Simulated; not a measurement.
**InHCl radical: an energy map over angle Cl1–In2–H3 and change of the bonds In2–Cl1, In2–H3, all alike**

Program: an electronic-structure code. Level of theory: UKS PBE-D4/def2-TZVP. These are calculated values, not measurements.

### Step 1. The system as given

3 atoms, charge 0, spin multiplicity 2.

Atoms are counted from 1 here; the program's logs count them from 0.

Bond lengths: Cl1–In2 2.414 Å, In2–H3 1.817 Å. Angles: Cl1–In2–H3 114.6°.

Coordinates:

```xyz
3

Cl   -1.6815    0.4014   -0.8844
In    0.4195    0.5619    0.2938
H     1.2511   -1.0280    0.5774
```

### Step 3. The grid

The axes are (1) angle Cl1–In2–H3: 15 values from 70.2 to 160.2 °; (2) change of the bonds In2–Cl1, In2–H3, all alike: 15 values from −0.231 to 0.356 Å.

Nothing else is relaxed (all other coordinates rigid). Energies count from the relaxed molecule at the same level. Points are written as (first, second).

(The set-up runs are not shown.)

### Step 4. Point (108.8°, 0.231 Å)

The input, input.yaml:

```yaml
crystal:
  periodic: [false, false, false]
  atoms:
    - { symbol: Cl, position_ang: [-1.8523, 0.241526, -0.996393] }
    - { symbol: In, position_ang: [0.413207, 0.551717, 0.289146] }
    - { symbol: H, position_ang: [1.266119, -1.271619, 0.558841] }
magnetization:
  spin_polarized: true
  initial_magnetization: 1
basis:
  gaussian: { orbitals: def2-TZVP }
hamiltonian:
  xc: pbe
  dispersion: d4
output:
  forces: true
```

On the command line:

```
> dft run input.yaml --threads 1 --pin off --max-ram 2560MiB --backend cpu --events-out ev --progress --plain --runs-dir out
```

Q: Estimate wall time and peak memory on 1 thread of Arm Neoverse V1, shared host.

About 6.9 s, with a peak of 0.15 GiB.
